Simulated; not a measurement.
# CoSi4N: from a guess to a relaxed structure

Where does this trial cell of CoSi4N go when cell and atoms are let free?

Computed with an electronic-structure code (DFT PBE, scalar-relativistic, plane waves, PAW, unless a step's input says otherwise).

**1. The system as given**

Symmetry: P-6m2, No. 187, hexagonal system. The conventional cell has a = 5.283 Å, b = 5.283 Å, c = 3.787 Å, α = 90.00°, β = 90.00°, γ = 120.00°. Co (site symmetry -6m2) has 8 Si at 1.89 to 2.70 Å in its first shell of neighbours. Si (site symmetry mm2) has 2 Si at 1.67 Å and 1 N at 2.09 Å and 2 Co at 2.70 Å in its first shell of neighbours. Around Si (site symmetry -6m2) lie 2 Co at 1.89 Å. Around N (site symmetry -6m2) lie 3 Si at 2.09 Å.

As a file:

```
Co Si N
1.0
     5.28272    0.00000    0.00000
    -2.64136    4.57497    0.00000
     0.00000    0.00000    3.78717
Co Si N
1 4 1
Cartesian
  0.0000 3.0500 1.8936
  4.4487 0.4815 1.8936
  2.6414 3.6119 1.8936
  0.8340 0.4815 1.8936
  0.0000 3.0500 0.0000
  2.6414 1.5250 1.8936
```

The cell is invented: random cell by space group and Wyckoff sites (P-6m2, No. 187). Lengths come from tabulated atomic sizes and are only a guess.

**2. The guess as it stands, on a coarse mesh**

Input file input.yaml:

```yaml
crystal:
  lattice:
    - [5.28272009, 0.0, 0.0]
    - [-2.64136005, 4.5749698, 0.0]
    - [0.0, 0.0, 3.78717113]
  atoms:
    - { symbol: Co, position: [0.33333333, 0.66666667, 0.5], spin: 3.0 }
    - { symbol: Si, position: [0.89475107, 0.10524893, 0.5] }
    - { symbol: Si, position: [0.89475107, 0.78950215, 0.5] }
    - { symbol: Si, position: [0.21049785, 0.10524893, 0.5] }
    - { symbol: Si, position: [0.33333333, 0.66666667, 0.0] }
    - { symbol: "N", position: [0.66666667, 0.33333333, 0.5] }
basis:
  ecutwfc: 420
kpoints:
  mp_grid: { grid: [6, 6, 4] }
hamiltonian:
  xc: pbe
scf:
  occupations: { method: gaussian, width: 0.1 }
  lower_state_search: "off"
output:
  forces: true
  stress: true
  eigenvalues: true
  populations: true
magnetization:
  spin_polarized: true
```

The run is started by

```sh
> dft run input.yaml --threads 1 --pin off --max-ram 2560MiB --backend cpu --events-out ev --progress --plain --runs-dir out
```

Standard output, shortened:

```text
Warning: RAYON_NUM_THREADS=1 ignored (pool sized by the plan → 1); use --threads N
[...]
Pseudopotentials: kind: paw
Pseudopotential: Co, paw, valence charge 17, recommended cutoff 420 eV (normal), Co.paw
Pseudopotential: Si, paw, valence charge 4, recommended cutoff 420 eV (normal), Si.paw
Pseudopotential: N, paw, valence charge 5, recommended cutoff 420 eV (normal), N.paw
Functional definition: PBE
[...]
Crystal: 6 atoms, lattice volume = 91.529 Å³
Basis set: ecut = 420 eV, 1783 PW (Γ), exchange–correlation on 72×72×54 points (8 copies of the dense FFT grid, shifted against one another)
Bands: 27, of which v1, the nominal top of the filled ones, is band 19 counted from 1 (18 counted from 0)
Symmetry: 12 space group operations
Space group: P-6m2 (ITA 187), of the structure as read, at distance tolerance 4.5e-5 Å
[...]
WARN: the starting moments were not kept: the SCF closed with an absolute magnetisation of 1.4e-5 μB, where they sum to 3 μB in size (1 site). That is at most 0.1 of that sum. Measured as dr2_m measures the in/out step, that magnetisation stands 3.8e-11 eV from none, at or under the [...]
--- Forces (eV/Å), atoms counted from 1 ---
  atom   1  Co     0.00000000     0.00000000     0.00000000
  atom   2  Si   -34.75594866    20.06635629     0.00000000
  atom   3  Si     0.00000002   -40.13271262    -0.00000000
  atom   4  Si    34.75594864    20.06635633    -0.00000000
  atom   5  Si     0.00000000     0.00000000    -0.00000000
  atom   6  N     -0.00000000    -0.00000000     0.00000000
[...]
--- Stress (GPa, compression-positive) ---
       69.737388       0.000000      -0.000000
        0.000000      69.737388      -0.000000
       -0.000000      -0.000000      40.703308
  P = ⅓ Tr σ = 60.0594 GPa (600.594 kbar)
--- Band table (eV; the first three rows and the last of 42) ---
[... band rows left out ...]
[...]
--- Löwdin populations: 6 sites ---
  site symbol       q [e]    m [muB]
     0     Co     16.7749     0.0000
     1     Si      3.5553    -0.0000
     2     Si      3.5553    -0.0000
     3     Si      3.5553    -0.0000
     4     Si      4.0039    -0.0000
     5      N      5.7422     0.0000
  spilling = 0.021395 (of n_electrons = 38.000000)
```

It took 14 s on 1 thread of INTEL XEON PLATINUM 8581C at 2.10GHz (Emerald Rapids), shared host; peak memory 0.41 GiB.

By site:

| atom | Löwdin electrons |
| --- | --- |
| Co1 | 16.77 |
| Si2 | 3.56 |
| Si3 | 3.56 |
| Si4 | 3.56 |
| Si5 | 4.00 |
| N6 | 5.74 |

The Löwdin counts miss 0.81 of the 38 electrons, which the atomic orbitals do not span, so they are no charges.

The probe gives pressure 60.1 GPa, largest force 40.13 eV/Å, gap on this mesh none (metal). A guess like this is first relaxed loosely on the coarse mesh.

[end of part 1 of 3]
